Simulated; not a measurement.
**CH₄BFGe with the probe Br-: a probe moved round a molecule**

Aim: map the energy of CH₄BFGe (SMILES [F][GeH]1[BH][CH2]1) with the probe Br- over two coordinates, and find its wells, ridges and stiffness.

Method: RHF/def2-SVPD; program: unnamed code.

## 1. Starting geometry

SMILES `[F][GeH]1[BH][CH2]1`, 8 atoms, charge 0, spin multiplicity 1.

Atoms are counted from 1 here; the program's logs count them from 0.

Bond lengths: F1–Ge2 1.786 Å, Ge2–B3 1.981 Å, Ge2–H5 1.558 Å, B3–C4 1.465 Å, B3–H6 1.202 Å, C4–H7 1.106 Å, C4–H8 1.106 Å. Angles: F1–Ge2–B3 123.6°, F1–Ge2–H5 101.8°, B3–Ge2–H5 127.9°, Ge2–B3–C4 89.4°, Ge2–B3–H6 128.1°, C4–B3–H6 136.7°, B3–C4–H7 127.3°, B3–C4–H8 121.5°, H7–C4–H8 111.2°.

Coordinates:

| atom | x (Å) | y (Å) | z (Å) |
| --- | --- | --- | --- |
| F1 | -2.6364 | 0.6807 | 0.3589 |
| Ge2 | -0.9493 | 0.7936 | -0.2168 |
| B3 | 0.6186 | 0.2724 | 0.8761 |
| C4 | 1.0222 | -0.6629 | -0.1763 |
| H5 | -1.1288 | 0.6613 | -1.7584 |
| H6 | 0.7543 | 0.3610 | 2.0669 |
| H7 | 0.8747 | -0.5503 | -1.2670 |
| H8 | 1.5367 | -1.6129 | 0.0609 |

This geometry comes from a loose relaxation at PBE in a small basis, which is not shown.

## 2. Geometry optimisation

Contents of input.yaml:

```yaml
crystal:
  periodic: [false, false, false]
  atoms:
    - { symbol: F, position_ang: [-2.636378, 0.680673, 0.35892] }
    - { symbol: Ge, position_ang: [-0.949258, 0.793648, -0.21677] }
    - { symbol: B, position_ang: [0.618613, 0.272401, 0.876075] }
    - { symbol: C, position_ang: [1.022239, -0.662899, -0.17632] }
    - { symbol: H, position_ang: [-1.128787, 0.661347, -1.75844] }
    - { symbol: H, position_ang: [0.754324, 0.361016, 2.066927] }
    - { symbol: H, position_ang: [0.874739, -0.550308, -1.266995] }
    - { symbol: H, position_ang: [1.536707, -1.612879, 0.060902] }
basis:
  gaussian: { orbitals: def2-SVPD }
hamiltonian:
  xc: hf
output:
  forces: true
relax:
  f_tol: 0.003
  max_steps: 120
```

Run with:

```bash
dft run input.yaml --threads 1 --pin off --max-ram 2560MiB --backend cpu --events-out ev --progress --plain --runs-dir out
```

Output, shortened:

```text
Warning: RAYON_NUM_THREADS=1 ignored (pool sized by the plan → 1); use --threads N
[...]
Functional definition: HF
[...]
1400 factors; integrals over basis functions are off by at most 2.6e-4 eV
[...]
mean field -60933.33079694 eV, -2239.2586046925 hartree, gradient 1.2e-5 eV, S^2 0.000000; 0 other end points of the search recorded, 0 dependent functions left out
[...]
reference -60933.33079694 eV, -2239.2586046925 hartree; 28, 28 occupied and 105, 105 virtual orbitals, 1400 factors
relax step   1: F+E_penalty+E_count = -60933.33079694 eV  Δ(F+E_penalty+E_count) = +0.000e0 eV  max|allowed force component| = 1.331e0 eV/Å  Δτ_max = 0.0000 Å  (36 SCF iters, accepted)
[...]
relax step   4: F+E_penalty+E_count = -60933.39667797 eV  Δ(F+E_penalty+E_count) = -2.482e-2 eV  max|allowed force component| = 7.896e-1 eV/Å  Δτ_max = 0.0216 Å  (36 SCF iters, accepted)
[...]
relax step   7: F+E_penalty+E_count = -60933.41384216 eV  Δ(F+E_penalty+E_count) = -2.716e-3 eV  max|allowed force component| = 1.705e-1 eV/Å  Δτ_max = 0.0157 Å  (36 SCF iters, accepted)
[...]
relax step  10: F+E_penalty+E_count = -60933.41512730 eV  Δ(F+E_penalty+E_count) = -2.858e-4 eV  max|allowed force component| = 2.262e-2 eV/Å  Δτ_max = 0.0136 Å  (36 SCF iters, accepted)
[...]
relax step  13: F+E_penalty+E_count = -60933.41554281 eV  Δ(F+E_penalty+E_count) = -1.688e-5 eV  max|allowed force component| = 6.856e-3 eV/Å  Δτ_max = 0.0027 Å  (28 SCF iters, accepted)
[...]
relax step  14: F+E_penalty+E_count = -60933.41554465 eV  Δ(F+E_penalty+E_count) = -1.840e-6 eV  max|allowed force component| = 2.531e-3 eV/Å  Δτ_max = 0.0011 Å  (24 SCF iters, accepted)
1400 factors; integrals over basis functions are off by at most 2.7e-4 eV
mean field -60933.41554465 eV, -2239.2617191133 hartree, gradient 4.4e-5 eV, S^2 0.000000; 1 other end points of the search recorded, 0 dependent functions left out
[...]
reference -60933.41554465 eV, -2239.2617191133 hartree; 28, 28 occupied and 105, 105 virtual orbitals, 1400 factors
Total energy: -60933.41554465 eV, -2239.2617191133 hartree
Atom 0 at    -2.565531     0.571146     0.348191 Å, force    -0.000351     0.000124    -0.000024 eV/Å
Atom 1 at    -0.942353     0.741664    -0.239588 Å, force    -0.000156    -0.000457    -0.000323 eV/Å
Atom 2 at     0.640393     0.326687     0.855044 Å, force     0.002117    -0.001142     0.000702 eV/Å
Atom 3 at     0.981265    -0.670252    -0.159928 Å, force     0.000122    -0.000370    -0.002531 eV/Å
Atom 4 at    -1.137893     0.755730    -1.750824 Å, force    -0.000373     0.000335    -0.000197 eV/Å
Atom 5 at     0.789540     0.382589     2.032600 Å, force    -0.000851     0.000762     0.000470 eV/Å
Atom 6 at     0.895389    -0.538274    -1.235646 Å, force    -0.000282     0.000188     0.001299 eV/Å
Atom 7 at     1.431389    -1.626290     0.094451 Å, force    -0.000226     0.000560     0.000605 eV/Å
Dipole moment:     0.203345     0.079867    -0.353741 e Å
```

Wall time 68 s (1 thread of Arm Neoverse V2, shared host); peak memory 0.31 GiB.

Along the way:

| step | energy from step 1 (eV) | largest force component (eV/Å) |
| --- | --- | --- |
| 1 | 0.0000 | 1.3309 |
| 2 | -0.0016 | 0.8115 |
| 3 | -0.0411 | 1.0545 |
| 4 | -0.0659 | 0.7896 |
| 5 | -0.0803 | 0.3768 |
| 6 | -0.0800 | 0.2703 |
| 7 | -0.0830 | 0.1705 |
| 8 | -0.0839 | 0.0437 |
| 9 | -0.0840 | 0.0473 |
| 10 | -0.0843 | 0.0226 |
| 11 | -0.0847 | 0.0324 |
| 12 | -0.0847 | 0.0179 |
| 13 | -0.0847 | 0.0069 |
| 14 | -0.0847 | 0.0025 |

Close pairs (by a distance rule), those that changed most:

| bond | before (Å) | after (Å) | change (Å) |
| --- | --- | --- | --- |
| Ge2–C4 | 2.452 | 2.388 | -0.064 |
| F1–Ge2 | 1.786 | 1.735 | -0.051 |
| Ge2–H5 | 1.558 | 1.524 | -0.034 |
| C4–H8 | 1.106 | 1.087 | -0.019 |
| C4–H7 | 1.106 | 1.087 | -0.019 |
| B3–H6 | 1.202 | 1.188 | -0.014 |
| Ge2–B3 | 1.981 | 1.969 | -0.012 |
| B3–C4 | 1.465 | 1.463 | -0.002 |

## 3. The part Br− alone, at the geometry typed

Contents of input.yaml:

```yaml
crystal:
  periodic: [false, false, false]
  atoms:
    - { symbol: Br, position_ang: [0.0, 0.0, 0.0] }
total_charge: -1
basis:
  gaussian: { orbitals: def2-SVPD }
hamiltonian:
  xc: hf
```

Run with:

```bash
dft run input.yaml --threads 1 --pin off --max-ram 2560MiB --backend cpu --events-out ev --progress --plain --runs-dir out
```

Output:

```text
Warning: RAYON_NUM_THREADS=1 ignored (pool sized by the plan → 1); use --threads N
Engine: dft, aarch64-unknown-linux-gnu
Functional definition: HF
  exchange = exact_x
  correlation = 0
276 factors; integrals over basis functions are off by at most 5.7e-5 eV
mean field evaluation 1: about -69992.2971 eV, gradient 1.3e1 eV
mean field evaluation 2: about -69992.3068 eV, gradient 1.3e1 eV
mean field evaluation 4: about -69992.5089 eV, gradient 2.7e-1 eV
mean field evaluation 8: about -69992.5098 eV, gradient 5.6e-4 eV
mean field -69992.50980079 eV, -2572.1772925519 hartree, gradient 9.8e-6 eV, S^2 0.000000; 0 other end points of the search recorded, 0 dependent functions left out
reference -69992.50980079 eV, -2572.1772925519 hartree; 18, 18 occupied and 23, 23 virtual orbitals, 276 factors
Total energy: -69992.50980079 eV, -2572.1772925519 hartree
```

It took 0.12 s on 1 thread of Arm Neoverse V2, shared host; peak memory 0.062 GiB.

## 4. Setting up the map

The probe is moved over the molecule's main plane (x and y are the axes of that plane, centred on the molecule).

First coordinate, x of the probe's Br atom: 13 values from −5.58 Å. Second coordinate, y of the probe's Br atom: 11 values from −4.65 Å.

Nothing else is relaxed (molecule and probe rigid). Energies count from molecule and probe far apart, each relaxed in its own basis (no counterpoise correction). Points are written as (first, second).

The probe Br- moves over a plane: the molecule's main plane. The molecule is turned into the frame of its main axes, as the inputs below show.

Of the runs on the grid, 2 are shown in the steps below; the others differ only in the two coordinates.

## 5. The run at (−0.93 Å, −4.65 Å)

Contents of input.yaml:

```yaml
crystal:
  periodic: [false, false, false]
  atoms:
    - { symbol: F, position_ang: [2.101525, -0.015864, -0.312872] }
    - { symbol: Ge, position_ang: [0.593961, -0.176758, 0.530118] }
    - { symbol: B, position_ang: [-1.047028, 0.757949, -0.025749] }
    - { symbol: C, position_ang: [-1.648459, -0.565327, -0.191497] }
    - { symbol: H, position_ang: [0.793043, -1.464406, 1.320433] }
    - { symbol: H, position_ang: [-1.180338, 1.79594, -0.588609] }
    - { symbol: H, position_ang: [-1.523771, -1.409858, 0.48169] }
    - { symbol: H, position_ang: [-2.349554, -0.787545, -0.991755] }
    - { symbol: Br, position_ang: [-0.93, -4.65, 0.0] }
total_charge: -1
basis:
  gaussian: { orbitals: def2-SVPD }
hamiltonian:
  xc: hf
output:
  forces: true
```

Run with:

```bash
dft run input.yaml --threads 1 --pin off --max-ram 2560MiB --backend cpu --events-out ev --progress --plain --runs-dir out
```

Output, shortened:

```text
Warning: RAYON_NUM_THREADS=1 ignored (pool sized by the plan → 1); use --threads N
[...]
Functional definition: HF
[...]
1691 factors; integrals over basis functions are off by at most 1.0e-3 eV
[...]
mean field -130926.22532673 eV, -4811.4500357745 hartree, gradient 2.4e-5 eV, S^2 0.000000; 0 other end points of the search recorded, 0 dependent functions left out
[...]
reference -130926.22532673 eV, -4811.4500357745 hartree; 46, 46 occupied and 128, 128 virtual orbitals, 1691 factors
Total energy: -130926.22532673 eV, -4811.4500357745 hartree
Atom 0 at     2.101525    -0.015864    -0.312872 Å, force     0.294885     0.177785    -0.138842 eV/Å
Atom 1 at     0.593961    -0.176758     0.530118 Å, force    -0.431225    -0.468405     0.108056 eV/Å
Atom 2 at    -1.047028     0.757949    -0.025749 Å, force     0.057627    -0.056245    -0.008418 eV/Å
Atom 3 at    -1.648459    -0.565327    -0.191497 Å, force    -0.033797     0.292345     0.269263 eV/Å
Atom 4 at     0.793043    -1.464406     1.320433 Å, force     0.010287     0.097364    -0.010933 eV/Å
Atom 5 at    -1.180338     1.795940    -0.588609 Å, force    -0.011850     0.093195    -0.088827 eV/Å
Atom 6 at    -1.523771    -1.409858     0.481690 Å, force     0.042686    -0.147284    -0.173421 eV/Å
Atom 7 at    -2.349554    -0.787545    -0.991755 Å, force     0.062524    -0.066067    -0.003920 eV/Å
Atom 8 at    -0.930000    -4.650000     0.000000 Å, force     0.008864     0.077312     0.047044 eV/Å
Dipole moment:     0.542026     2.159451     0.415575 e Å
```

Run time: 10 s. Hardware: 1 thread of Arm Neoverse V2, shared host; peak memory 0.48 GiB.

On the map this point reads −29 kJ/mol.

## 6. Point (−3.72 Å, −3.72 Å)

Edit input.yaml of step 5 so:

```diff
@@ -11,3 +11,3 @@
     - { symbol: H, position_ang: [-2.349554, -0.787545, -0.991755] }
-    - { symbol: Br, position_ang: [-0.93, -4.65, 0.0] }
+    - { symbol: Br, position_ang: [-3.72, -3.72, 0.0] }
 total_charge: -1
```

Run with:

```bash
dft run input.yaml --threads 1 --pin off --max-ram 2560MiB --backend cpu --events-out ev --progress --plain --runs-dir out
```

Output, shortened:

```text
Warning: RAYON_NUM_THREADS=1 ignored (pool sized by the plan → 1); use --threads N
[...]
Functional definition: HF
[...]
1691 factors; integrals over basis functions are off by at most 1.0e-3 eV
[...]
mean field -130926.16582932 eV, -4811.4478492849 hartree, gradient 2.8e-5 eV, S^2 0.000000; 0 other end points of the search recorded, 0 dependent functions left out
[...]
reference -130926.16582932 eV, -4811.4478492849 hartree; 46, 46 occupied and 128, 128 virtual orbitals, 1691 factors
Total energy: -130926.16582932 eV, -4811.4478492849 hartree
Atom 0 at     2.101525    -0.015864    -0.312872 Å, force     0.436727     0.063184    -0.165715 eV/Å
Atom 1 at     0.593961    -0.176758     0.530118 Å, force    -0.674903    -0.087756     0.070762 eV/Å
Atom 2 at    -1.047028     0.757949    -0.025749 Å, force     0.097539    -0.026860    -0.004510 eV/Å
Atom 3 at    -1.648459    -0.565327    -0.191497 Å, force     0.155241     0.235664     0.177419 eV/Å
Atom 4 at     0.793043    -1.464406     1.320433 Å, force     0.043820    -0.011400    -0.024415 eV/Å
Atom 5 at    -1.180338     1.795940    -0.588609 Å, force     0.015533     0.095432    -0.024371 eV/Å
Atom 6 at    -1.523771    -1.409858     0.481690 Å, force    -0.170566    -0.087470    -0.126633 eV/Å
Atom 7 at    -2.349554    -0.787545    -0.991755 Å, force     0.086307    -0.151798     0.079149 eV/Å
Atom 8 at    -3.720000    -3.720000     0.000000 Å, force     0.010303    -0.028998     0.018313 eV/Å
Dipole moment:     1.978317     1.692173     0.380138 e Å
```

It took 9.5 s on 1 thread of Arm Neoverse V2, shared host; peak memory 0.48 GiB.

That is −23 kJ/mol from the zero.

## 7. Energy over the grid

115 points were computed, and 28 have no value (skipped by design, atoms too close, or no result). Energies in kJ/mol, from molecule and probe far apart, each relaxed in its own basis (no counterpoise correction):

| y of the probe's Br atom (Å) ↓, x of the probe's Br atom (Å) → | −5.58 | −4.65 | −3.72 | −2.79 | −1.86 | −0.93 | 0.00 | 0.93 | 1.86 | 2.79 | 3.72 | 4.65 | 5.58 |
| --- | --- | --- | --- | --- | --- | --- | --- | --- | --- | --- | --- | --- | --- |
| 4.65 | 0 | 0 | −1 | 0 | 2 | 3 | 1 | −1 | −1 | 2 | 4 | 5 | 6 |
| 3.72 | 0 | −1 | 1 | 17 | 68 | 96 | 47 | 7 | −2 | 2 | 6 | 7 | 7 |
| 2.79 | −2 | −1 | 12 | 131 | 603 | – | 437 | 95 | 28 | 23 | 16 | 12 | 10 |
| 1.86 | −3 | −1 | 48 | 414 | – | – | – | 620 | 479 | 321 | 90 | 25 | 14 |
| 0.93 | −6 | 3 | 136 | 942 | – | – | – | – | – | – | 449 | 56 | 18 |
| 0.00 | −10 | 9 | 273 | – | – | – | – | – | – | – | 830 | 81 | 20 |
| −0.93 | −13 | 6 | 328 | – | – | – | – | – | – | – | 471 | 55 | 16 |
| −1.86 | −15 | −10 | 154 | 1177 | – | – | – | – | 776 | 389 | 91 | 21 | 10 |
| −2.79 | −15 | −20 | 5 | 172 | 477 | 386 | 178 | 130 | 67 | 21 | 7 | 5 | 5 |
| −3.72 | −13 | −19 | −23 | −18 | −5 | −10 | −19 | −20 | −19 | −13 | −5 | 0 | 2 |
| −4.65 | −11 | −15 | −20 | −24 | −27 | −29 | −28 | −25 | −19 | −13 | −6 | −2 | 0 |

The largest force on an atom (eV/Å) at each point:

| y of the probe's Br atom (Å) ↓, x of the probe's Br atom (Å) → | −5.58 | −4.65 | −3.72 | −2.79 | −1.86 | −0.93 | 0.00 | 0.93 | 1.86 | 2.79 | 3.72 | 4.65 | 5.58 |
| --- | --- | --- | --- | --- | --- | --- | --- | --- | --- | --- | --- | --- | --- |
| 4.65 | 0.3 | 0.4 | 0.5 | 0.6 | 0.6 | 0.5 | 0.5 | 0.6 | 0.7 | 0.7 | 0.7 | 0.6 | 0.5 |
| 3.72 | 0.4 | 0.4 | 0.6 | 0.7 | 2.1 | 2.9 | 1.6 | 0.9 | 1.1 | 1.1 | 0.9 | 0.8 | 0.7 |
| 2.79 | 0.4 | 0.5 | 0.8 | 3.7 | 15.0 | – | 10.8 | 2.8 | 1.7 | 1.6 | 1.3 | 1.1 | 0.8 |
| 1.86 | 0.5 | 0.6 | 1.5 | 9.5 | – | – | – | 13.9 | 13.7 | 10.1 | 3.3 | 1.4 | 1.0 |
| 0.93 | 0.6 | 0.8 | 3.9 | 18.9 | – | – | – | – | – | – | 12.2 | 2.2 | 1.1 |
| 0.00 | 0.7 | 0.9 | 7.1 | – | – | – | – | – | – | – | 19.3 | 2.9 | 1.2 |
| −0.93 | 0.7 | 0.9 | 9.0 | – | – | – | – | – | – | – | 12.9 | 2.2 | 1.1 |
| −1.86 | 0.6 | 0.8 | 5.3 | 24.2 | – | – | – | – | 18.9 | 11.3 | 3.4 | 1.3 | 1.0 |
| −2.79 | 0.6 | 0.7 | 1.1 | 6.2 | 14.8 | 11.7 | 5.4 | 4.5 | 2.7 | 1.5 | 1.2 | 1.0 | 0.8 |
| −3.72 | 0.5 | 0.6 | 0.7 | 0.8 | 1.1 | 1.0 | 0.9 | 0.9 | 0.9 | 0.9 | 0.9 | 0.7 | 0.6 |
| −4.65 | 0.4 | 0.5 | 0.5 | 0.6 | 0.6 | 0.6 | 0.7 | 0.7 | 0.7 | 0.6 | 0.6 | 0.5 | 0.5 |

The charge on the probe (e) at each point:

```tsv
y of the probe's Br atom (Å) ↓, x of the probe's Br atom (Å) →	−5.58	−4.65	−3.72	−2.79	−1.86	−0.93	0.00	0.93	1.86	2.79	3.72	4.65	5.58
4.65	−1.00	−1.00	−1.00	−0.99	−0.99	−0.99	−0.99	−0.99	−0.99	−1.00	−1.00	−1.00	−1.00
3.72	−1.00	−1.00	−0.99	−0.99	−0.99	−1.00	−1.00	−0.98	−0.99	−0.99	−1.00	−1.00	−1.00
2.79	−1.00	−1.00	−1.00	−0.99	−0.56	–	−0.88	−0.98	−0.98	−1.01	−1.01	−1.00	−1.00
1.86	−1.00	−1.00	−1.00	−0.81	–	–	–	−0.74	−0.91	−1.01	−1.04	−1.01	−1.00
0.93	−1.00	−1.00	−0.96	−0.66	–	–	–	–	–	–	−1.03	−1.04	−1.00
0.00	−1.00	−0.98	−0.82	–	–	–	–	–	–	–	−1.01	−1.05	−1.00
−0.93	−1.00	−0.97	−0.84	–	–	–	–	–	–	–	−1.05	−1.04	−1.00
−1.86	−1.00	−0.99	−0.98	−0.74	–	–	–	–	−0.74	−1.02	−1.04	−1.01	−1.00
−2.79	−1.00	−0.99	−0.99	−1.04	−0.95	−1.01	−0.93	−0.86	−0.94	−1.00	−1.01	−1.00	−1.00
−3.72	−1.00	−1.00	−0.99	−0.99	−0.98	−0.98	−0.97	−0.96	−0.97	−0.99	−1.00	−1.00	−1.00
−4.65	−1.00	−1.00	−1.00	−0.99	−0.99	−0.99	−0.99	−0.99	−0.99	−0.99	−1.00	−1.00	−1.00
```

## 8. Outcome

```
                                            quantity                                                                                value
                                        lowest point                               (−0.93 Å, −4.65 Å) [nearest 1 H at 3.33 Å], −29 kJ/mol
highest computed point (blank points may lie higher)                                     (−2.79 Å, −1.86 Å), 1206 kJ/mol above the lowest
                     largest force on an atom (eV/Å)      0.3 at (−5.58 Å, 4.65 Å) to 24.2 at (−2.79 Å, −1.86 Å); 0.6 at the lowest point
                             charge on the probe (e)  −1.05 at (3.72 Å, −0.93 Å) to −0.56 at (−1.86 Å, 2.79 Å); −0.99 at the lowest point
                             time for the whole task                                                      26 min on 1 thread, shared host
```

In words: The lowest computed point is at (−0.93 Å, −4.65 Å) [nearest 1 H at 3.33 Å], −29 kJ/mol from molecule and probe far apart, each relaxed in its own basis (no counterpoise correction). It lies at the edge of the scanned range, so the true minimum may lie outside. The grid is coarse, so the lowest point of the scanned range may lie between grid points; coordinates that were held can hide deeper minima. The highest computed point, (−2.79 Å, −1.86 Å) [nearest 1 H at 1.43 Å], lies 1206 kJ/mol above the lowest. Between some neighbouring points the energy changes steeply, from close contacts of the rigid frames or a change of state; the map doesn't tell which. No counterpoise correction was made, so wells between separate parts tend to come out somewhat too deep.
